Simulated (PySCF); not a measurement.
**How the numerical set-up moves the result for Ra**

Which parts of the numerical set-up matter for Ra? Each run edits the base script.

The runs use PySCF 2.14.0; each script names its method and basis.

2 further runs of the same task are left out: 2 that didn't finish.

## 1. The atom

Ra: 1 atom, charge 0, spin multiplicity 1.

## 2. Base script

The input, input.py:

```python
from pyscf import gto, scf

mol = gto.M(
    atom='Ra 0 0 0',
    basis='jorge-dzp-dkh',
    charge=0,
    spin=0,
    verbose=4,
)
mf = scf.RHF(mol)
mf = mf.sfx2c1e()
mf.kernel()
mf.analyze()
print('orbital energies (hartree):', mf.mo_energy[..., max(0, mol.nelec[1]-3):mol.nelec[0]+3].round(4))
```

Launch:

```bash
> OMP_NUM_THREADS=1 python input.py
```

The log of this run is left out.

It gives: E(SCF) = -24961.825692 Eh, 6 cycles.

## 3. Ano-rcc-vdzp

Run 1 changes basis set: jorge-dzp-dkh → ano-rcc-vdzp.

Changes to input.py since step 2:

```diff
@@ -4,3 +4,3 @@
     atom='Ra 0 0 0',
-    basis='jorge-dzp-dkh',
+    basis='ano-rcc-vdzp',
     charge=0,
```

Launch:

```bash
> OMP_NUM_THREADS=1 python input.py
```

Log:

```text
PySCF version 2.14.0

[INPUT] verbose = 4
[INPUT] num. atoms = 1
[INPUT] num. electrons = 88
[INPUT] charge = 0
[INPUT] spin (= nelec alpha-beta = 2S) = 0
[INPUT] symmetry False subgroup None
[INPUT] Mole.unit = angstrom
[INPUT] Symbol           X                Y                Z      unit          X                Y                Z       unit  Magmom
[INPUT]  1 Ra     0.000000000000   0.000000000000   0.000000000000 AA    0.000000000000   0.000000000000   0.000000000000 Bohr   0.0

nuclear repulsion = 0
number of shells = 5
number of NR pGTOs = 281
number of NR cGTOs = 72
basis = ano-rcc-vdzp
ecp = {}

******** <class 'pyscf.x2c.sfx2c1e.sfX2C1eRHF'> ********
method = sfX2C1eRHF
initial guess = minao
damping factor = 0
level_shift factor = 0
DIIS = <class 'pyscf.scf.diis.CDIIS'>
diis_start_cycle = 1
diis_space = 8
diis_damp = 0
SCF conv_tol = 1e-09
SCF conv_tol_grad = None
SCF max_cycles = 50
direct_scf = True
direct_scf_tol = 1e-13

******** <class 'pyscf.x2c.sfx2c1e.SpinFreeX2CHelper'> ********
approx = 1e
xuncontract = 1
Set gradient conv threshold to 3.16228e-05
Initial guess from minao.
init E= -24979.2090917991
  HOMO = -0.162899138282327  LUMO = 0.0344915651678635  gap/eV = 5.37127
cycle= 1 E= -24979.2093477807  delta_E= -0.000256  |g|= 0.004  |ddm|= 0.0364
  HOMO = -0.16419341670521  LUMO = 0.0335941662909073  gap/eV = 5.38207
cycle= 2 E= -24979.2093527118  delta_E= -4.93e-06  |g|= 0.000539  |ddm|= 0.00395
  HOMO = -0.164207409611581  LUMO = 0.0335396435783418  gap/eV = 5.38097
cycle= 3 E= -24979.2093528955  delta_E= -1.84e-07  |g|= 0.00013  |ddm|= 0.00112
  HOMO = -0.164241430302958  LUMO = 0.0335017011412768  gap/eV = 5.38086
cycle= 4 E= -24979.2093529113  delta_E= -1.59e-08  |g|= 2.68e-05  |ddm|= 0.000347
  HOMO = -0.164243126047051  LUMO = 0.0334952010598905  gap/eV = 5.38073
cycle= 5 E= -24979.2093529122  delta_E= -9.17e-10  |g|= 1.81e-06  |ddm|= 0.000104
  HOMO = -0.164243401745281  LUMO = 0.0334947991216421  gap/eV = 5.38073
Extra cycle  E= -24979.2093529123  delta_E= -1.46e-11  |g|= 5.54e-07  |ddm|= 4.34e-06
converged SCF energy = -24979.2093529123
**** SCF Summaries ****
Total Energy =                      -24979.209352912257600
Nuclear Repulsion Energy =               0.000000000000000
One-electron Energy =               -33993.341667359629355
Two-electron Energy =                 9014.132314447369936
Two-electron Coulomb Energy =         9455.354656321042057
DFT Exchange-Correlation Energy =     -441.222341873672121
HOMO-LUMO gap [eV] =                     5.380730514690153
**** MO energy ****
MO #1   energy= -3842.91846708225  occ= 2
MO #2   energy= -712.414820489492  occ= 2
MO #3   energy= -604.169687602597  occ= 2
MO #4   energy= -604.169687602434  occ= 2
MO #5   energy= -604.169687602406  occ= 2
MO #6   energy= -179.686853784462  occ= 2
MO #7   energy= -148.732614340781  occ= 2
MO #8   energy= -148.732614340676  occ= 2
MO #9   energy= -148.732614340645  occ= 2
MO #10  energy= -118.121567157773  occ= 2
MO #11  energy= -118.121567157716  occ= 2
MO #12  energy= -118.121567157712  occ= 2
MO #13  energy= -118.121567157695  occ= 2
MO #14  energy= -118.121567157592  occ= 2
MO #15  energy= -45.6971948608898  occ= 2
MO #16  energy= -35.3612806708526  occ= 2
MO #17  energy= -35.3612806708217  occ= 2
MO #18  energy= -35.3612806708035  occ= 2
MO #19  energy= -23.6787859712684  occ= 2
MO #20  energy= -23.6787859712376  occ= 2
MO #21  energy= -23.6787859712205  occ= 2
MO #22  energy= -23.6787859711945  occ= 2
MO #23  energy= -23.678785971098   occ= 2
MO #24  energy= -11.2045093667378  occ= 2
MO #25  energy= -11.2045093667173  occ= 2
MO #26  energy= -11.2045093667116  occ= 2
MO #27  energy= -11.2045093667104  occ= 2
MO #28  energy= -11.2045093667028  occ= 2
MO #29  energy= -11.2045093666959  occ= 2
MO #30  energy= -11.20450936666    occ= 2
MO #31  energy= -10.0083373078318  occ= 2
MO #32  energy= -6.80533964973501  occ= 2
MO #33  energy= -6.80533964972781  occ= 2
MO #34  energy= -6.8053396496813   occ= 2
MO #35  energy= -2.99409457336138  occ= 2
MO #36  energy= -2.99409457335238  occ= 2
MO #37  energy= -2.99409457334511  occ= 2
MO #38  energy= -2.99409457334458  occ= 2
MO #39  energy= -2.99409457329709  occ= 2
MO #40  energy= -1.62241568174959  occ= 2
MO #41  energy= -0.805206407402351 occ= 2
MO #42  energy= -0.805206407381162 occ= 2
MO #43  energy= -0.805206407376132 occ= 2
MO #44  energy= -0.164243401745281 occ= 2
MO #45  energy= 0.0334947991216421 occ= 0
MO #46  energy= 0.0334947991355632 occ= 0
MO #47  energy= 0.0334947991386291 occ= 0
MO #48  energy= 0.0961403915760814 occ= 0
MO #49  energy= 0.0961403915847008 occ= 0
MO #50  energy= 0.0961403915865776 occ= 0
MO #51  energy= 0.0961403916420171 occ= 0
MO #52  energy= 0.0961403916906725 occ= 0
MO #53  energy= 0.231035893494479  occ= 0
MO #54  energy= 0.452243086724353  occ= 0
MO #55  energy= 0.45224308674265   occ= 0
MO #56  energy= 0.452243086768863  occ= 0
MO #57  energy= 0.584286170267586  occ= 0
MO #58  energy= 0.584286170268659  occ= 0
MO #59  energy= 0.584286170276713  occ= 0
MO #60  energy= 0.584286170280015  occ= 0
MO #61  energy= 0.584286170284899  occ= 0
MO #62  energy= 0.584286170287465  occ= 0
MO #63  energy= 0.584286170292983  occ= 0
MO #64  energy= 25.4123787356725   occ= 0
MO #65  energy= 25.4123787356781   occ= 0
MO #66  energy= 25.4123787356821   occ= 0
MO #67  energy= 25.4123787356826   occ= 0
MO #68  energy= 25.4123787356842   occ= 0
MO #69  energy= 25.4123787356895   occ= 0
MO #70  energy= 25.412378735692    occ= 0
MO #71  energy= 25.4123787356956   occ= 0
MO #72  energy= 25.4123787356981   occ= 0
 ** Mulliken pop on meta-lowdin orthogonal AOs  **
 ** Mulliken pop  **
pop of  0 Ra 1s           2.00000
pop of  0 Ra 2s           2.00000
pop of  0 Ra 3s           2.00000
pop of  0 Ra 4s           2.00000
pop of  0 Ra 5s           2.00000
pop of  0 Ra 6s           1.99998
pop of  0 Ra 7s           1.99975
pop of  0 Ra 8s           0.00027
pop of  0 Ra 2px          2.00000
pop of  0 Ra 2py          2.00000
pop of  0 Ra 2pz          2.00000
pop of  0 Ra 3px          2.00000
pop of  0 Ra 3py          2.00000
pop of  0 Ra 3pz          2.00000
pop of  0 Ra 4px          2.00000
pop of  0 Ra 4py          2.00000
pop of  0 Ra 4pz          2.00000
pop of  0 Ra 5px          2.00000
pop of  0 Ra 5py          2.00000
pop of  0 Ra 5pz          2.00000
pop of  0 Ra 6px          1.99996
pop of  0 Ra 6py          1.99996
pop of  0 Ra 6pz          1.99996
pop of  0 Ra 7px          0.00004
pop of  0 Ra 7py          0.00004
pop of  0 Ra 7pz          0.00004
pop of  0 Ra 8px          0.00000
pop of  0 Ra 8py          0.00000
pop of  0 Ra 8pz          0.00000
pop of  0 Ra 3dxy         2.00000
pop of  0 Ra 3dyz         2.00000
pop of  0 Ra 3dz^2        2.00000
pop of  0 Ra 3dxz         2.00000
pop of  0 Ra 3dx2-y2      2.00000
pop of  0 Ra 4dxy         2.00000
pop of  0 Ra 4dyz         2.00000
pop of  0 Ra 4dz^2        2.00000
pop of  0 Ra 4dxz         2.00000
pop of  0 Ra 4dx2-y2      2.00000
pop of  0 Ra 5dxy         2.00000
pop of  0 Ra 5dyz         2.00000
pop of  0 Ra 5dz^2        2.00000
pop of  0 Ra 5dxz         2.00000
pop of  0 Ra 5dx2-y2      2.00000
pop of  0 Ra 6dxy         0.00000
pop of  0 Ra 6dyz         0.00000
pop of  0 Ra 6dz^2        0.00000
pop of  0 Ra 6dxz         0.00000
pop of  0 Ra 6dx2-y2      0.00000
pop of  0 Ra 4f-3         2.00000
pop of  0 Ra 4f-2         2.00000
pop of  0 Ra 4f-1         2.00000
pop of  0 Ra 4f+0         2.00000
pop of  0 Ra 4f+1         2.00000
pop of  0 Ra 4f+2         2.00000
pop of  0 Ra 4f+3         2.00000
pop of  0 Ra 5f-3         0.00000
pop of  0 Ra 5f-2         0.00000
pop of  0 Ra 5f-1         0.00000
pop of  0 Ra 5f+0         0.00000
pop of  0 Ra 5f+1         0.00000
pop of  0 Ra 5f+2         0.00000
pop of  0 Ra 5f+3         0.00000
pop of  0 Ra 5g-4         0.00000
pop of  0 Ra 5g-3         0.00000
pop of  0 Ra 5g-2         0.00000
pop of  0 Ra 5g-1         0.00000
pop of  0 Ra 5g+0         0.00000
pop of  0 Ra 5g+1         0.00000
pop of  0 Ra 5g+2         0.00000
pop of  0 Ra 5g+3         0.00000
pop of  0 Ra 5g+4         0.00000
 ** Mulliken atomic charges  **
charge of    0Ra =      0.00000
Dipole moment(X, Y, Z, Debye): -0.00000, -0.00000,  0.00000
orbital energies (hartree): [-0.8052 -0.8052 -0.1642  0.0335  0.0335  0.0335]
```

Wall time 22 s (1 thread of Intel Xeon Platinum 8488C, shared host); peak memory 0.18 GiB.

This run: E(SCF) = -24979.209353 Eh, 5 cycles.

## 4. Cartesian functions on

Run 2 changes Cartesian functions: off → on.

Changes to input.py since step 2:

```diff
@@ -7,2 +7,3 @@
     spin=0,
+    cart=True,
     verbose=4,
```

Launch:

```bash
> OMP_NUM_THREADS=1 python input.py
```

Log:

```text
[... 9 set-up lines left out, the same as in an earlier log ...]
[INPUT] Cartesian GTO integrals (6d 10f)
[... 4 set-up lines left out, the same as in an earlier log ...]
number of shells = 20
number of NR pGTOs = 165
number of NR cGTOs = 61
basis = jorge-dzp-dkh
[... 22 set-up lines left out, the same as in an earlier log ...]
init E= -24958.8573696315
  HOMO = -0.186497084728423  LUMO = 0.135266764149676  gap/eV = 8.75564
cycle= 1 E= -24963.9106175203  delta_E= -5.05  |g|= 0.29  |ddm|= 18.5
  HOMO = -0.157838441396347  LUMO = 0.177145285067036  gap/eV = 9.11537
cycle= 2 E= -24963.9132363683  delta_E= -0.00262  |g|= 0.0232  |ddm|= 1.09
  HOMO = -0.161293061794231  LUMO = 0.165675746964789  gap/eV = 8.89727
cycle= 3 E= -24963.9133483948  delta_E= -0.000112  |g|= 0.00404  |ddm|= 0.109
  HOMO = -0.161467061487357  LUMO = 0.164943776491894  gap/eV = 8.88209
cycle= 4 E= -24963.9133565803  delta_E= -8.19e-06  |g|= 0.000966  |ddm|= 0.0376
  HOMO = -0.161635788922688  LUMO = 0.164273214202595  gap/eV = 8.86844
cycle= 5 E= -24963.9133575843  delta_E= -1e-06  |g|= 5.92e-05  |ddm|= 0.0138
  HOMO = -0.161636950347505  LUMO = 0.164261471980115  gap/eV = 8.86815
cycle= 6 E= -24963.9133575863  delta_E= -2e-09  |g|= 1.76e-06  |ddm|= 0.000812
  HOMO = -0.161636714477543  LUMO = 0.164262664101578  gap/eV = 8.86817
cycle= 7 E= -24963.9133575863  delta_E=    0  |g|= 4.2e-08  |ddm|= 2.96e-05
  HOMO = -0.16163669906221  LUMO = 0.164262687124567  gap/eV = 8.86817
Extra cycle  E= -24963.9133575863  delta_E= 3.64e-12  |g|= 8.47e-09  |ddm|= 9.46e-07
converged SCF energy = -24963.9133575863
**** SCF Summaries ****
Total Energy =                      -24963.913357586294296
Nuclear Repulsion Energy =               0.000000000000000
One-electron Energy =               -33940.276493976380152
Two-electron Energy =                 8976.363136390084037
Two-electron Coulomb Energy =         9416.771189365823375
DFT Exchange-Correlation Energy =     -440.408052975739338
HOMO-LUMO gap [eV] =                     8.868174001209468
**** MO energy ****
MO #1   energy= -3844.77205672364  occ= 2
MO #2   energy= -712.859402263126  occ= 2
MO #3   energy= -605.336435622347  occ= 2
MO #4   energy= -605.336435622335  occ= 2
MO #5   energy= -605.336435622329  occ= 2
MO #6   energy= -180.135591987367  occ= 2
MO #7   energy= -149.006630971136  occ= 2
MO #8   energy= -149.006630971132  occ= 2
MO #9   energy= -149.006630971115  occ= 2
MO #10  energy= -118.839441622309  occ= 2
MO #11  energy= -118.839441622307  occ= 2
MO #12  energy= -118.839441622303  occ= 2
MO #13  energy= -118.839441622302  occ= 2
MO #14  energy= -118.839441622295  occ= 2
MO #15  energy= -45.8774070943664  occ= 2
MO #16  energy= -35.4477608940617  occ= 2
MO #17  energy= -35.4477608940516  occ= 2
MO #18  energy= -35.4477608940508  occ= 2
MO #19  energy= -23.4996524835017  occ= 2
MO #20  energy= -23.4996524834961  occ= 2
MO #21  energy= -23.4996524834849  occ= 2
MO #22  energy= -23.499652483467   occ= 2
MO #23  energy= -23.4996524834595  occ= 2
MO #24  energy= -11.3730373210935  occ= 2
MO #25  energy= -11.3730373210812  occ= 2
MO #26  energy= -11.3730373210793  occ= 2
MO #27  energy= -11.373037321075   occ= 2
MO #28  energy= -11.3730373210734  occ= 2
MO #29  energy= -11.3730373210701  occ= 2
MO #30  energy= -11.3730373210591  occ= 2
MO #31  energy= -9.95357020281244  occ= 2
MO #32  energy= -6.84872973962602  occ= 2
MO #33  energy= -6.84872973961998  occ= 2
MO #34  energy= -6.8487297396095   occ= 2
MO #35  energy= -2.94854915630275  occ= 2
MO #36  energy= -2.94854915628666  occ= 2
MO #37  energy= -2.94854915628415  occ= 2
MO #38  energy= -2.94854915627626  occ= 2
MO #39  energy= -2.94854915626659  occ= 2
MO #40  energy= -1.5858020679338   occ= 2
MO #41  energy= -0.820498207445597 occ= 2
MO #42  energy= -0.820498207437777 occ= 2
MO #43  energy= -0.820498207415627 occ= 2
MO #44  energy= -0.16163669906221  occ= 2
MO #45  energy= 0.164262687124567  occ= 0
MO #46  energy= 0.164262687137767  occ= 0
MO #47  energy= 0.164262687143018  occ= 0
MO #48  energy= 0.164262687156849  occ= 0
MO #49  energy= 0.164262687159829  occ= 0
MO #50  energy= 0.25037046013056   occ= 0
MO #51  energy= 0.580151998798418  occ= 0
MO #52  energy= 0.580151998812584  occ= 0
MO #53  energy= 0.580151998840445  occ= 0
MO #54  energy= 1.14918298261941   occ= 0
MO #55  energy= 10.6026617699108   occ= 0
MO #56  energy= 21.9449500843509   occ= 0
MO #57  energy= 21.9449500843521   occ= 0
MO #58  energy= 21.9449500844079   occ= 0
MO #59  energy= 74.8168887482643   occ= 0
MO #60  energy= 506.390048947913   occ= 0
MO #61  energy= 4480.83644712396   occ= 0

WARN: Weak orthogonality for localized orbitals 2.2686884669791397e-09

 ** Mulliken pop on meta-lowdin orthogonal AOs  **
 ** Mulliken pop  **
pop of  0 Ra 1s           1.99455
pop of  0 Ra 2s           1.53028
pop of  0 Ra 3s           1.16230
pop of  0 Ra 4s           0.97758
pop of  0 Ra 5s           1.26251
pop of  0 Ra 6s           1.87847
pop of  0 Ra 7s           1.63600
pop of  0 Ra 8s           0.00541
pop of  0 Ra 9s           0.00699
pop of  0 Ra 2px          1.99174
pop of  0 Ra 2py          1.99174
pop of  0 Ra 2pz          1.99174
pop of  0 Ra 3px          1.66166
pop of  0 Ra 3py          1.66166
pop of  0 Ra 3pz          1.66166
pop of  0 Ra 4px          1.18628
pop of  0 Ra 4py          1.18628
pop of  0 Ra 4pz          1.18628
pop of  0 Ra 5px          1.96540
pop of  0 Ra 5py          1.96540
pop of  0 Ra 5pz          1.96540
pop of  0 Ra 6px          1.99933
pop of  0 Ra 6py          1.99933
pop of  0 Ra 6pz          1.99933
pop of  0 Ra 7px          0.00041
pop of  0 Ra 7py          0.00041
pop of  0 Ra 7pz          0.00041
pop of  0 Ra 3dxx         1.74119
pop of  0 Ra 3dxy         2.00000
pop of  0 Ra 3dxz         2.00000
pop of  0 Ra 3dyy         1.74119
pop of  0 Ra 3dyz         2.00000
pop of  0 Ra 3dzz         1.74119
pop of  0 Ra 4dxx         1.73453
pop of  0 Ra 4dxy         2.00000
pop of  0 Ra 4dxz         2.00000
pop of  0 Ra 4dyy         1.73453
pop of  0 Ra 4dyz         2.00000
pop of  0 Ra 4dzz         1.73453
pop of  0 Ra 5dxx         1.70613
pop of  0 Ra 5dxy         1.99997
pop of  0 Ra 5dxz         1.99997
pop of  0 Ra 5dyy         1.70613
pop of  0 Ra 5dyz         1.99997
pop of  0 Ra 5dzz         1.70613
pop of  0 Ra 6dxx         0.00012
pop of  0 Ra 6dxy         0.00003
pop of  0 Ra 6dxz         0.00003
pop of  0 Ra 6dyy         0.00012
pop of  0 Ra 6dyz         0.00003
pop of  0 Ra 6dzz         0.00012
pop of  0 Ra 4fxxx        1.43926
pop of  0 Ra 4fxxy        1.87796
pop of  0 Ra 4fxxz        1.87796
pop of  0 Ra 4fxyy        1.87796
pop of  0 Ra 4fxyz        2.00000
pop of  0 Ra 4fxzz        1.87796
pop of  0 Ra 4fyyy        1.43926
pop of  0 Ra 4fyyz        1.87796
pop of  0 Ra 4fyzz        1.87796
pop of  0 Ra 4fzzz        1.43926
 ** Mulliken atomic charges  **
charge of    0Ra =      0.00000
Dipole moment(X, Y, Z, Debye):  0.00000,  0.00000, -0.00000
orbital energies (hartree): [-0.8205 -0.8205 -0.1616  0.1643  0.1643  0.1643]
```

Wall time 1.5 s (1 thread of Intel Xeon Platinum 8488C, shared host).

Outcome: E(SCF) = -24963.913358 Eh (-56.8083 eV from the base), 7 cycles.

## 5. All runs together

```csv
run,E(SCF) (hartree),from base (eV),cycles,gap (eV),functions
base,-24961.825692,0,6,8.66,54
ano-rcc-vdzp,-24979.209353,-473.0335,5,5.38,72
Cartesian functions on,-24963.913358,-56.8083,7,8.87,61
```

Wall time on 1 thread of Intel Xeon Platinum 8488C, shared host, start-up included: base 1.4 s; ano-rcc-vdzp 22 s; Cartesian functions on 1.5 s.

**Reading.** The largest comparable shift of the SCF energy, -473.033 eV, comes with the run “ano-rcc-vdzp”. ano-rcc-vdzp (72 functions) gives an energy 473.03 eV lower than jorge-dzp-dkh (54). The dearest run is “ano-rcc-vdzp”, at 22 s against 1.4 s.
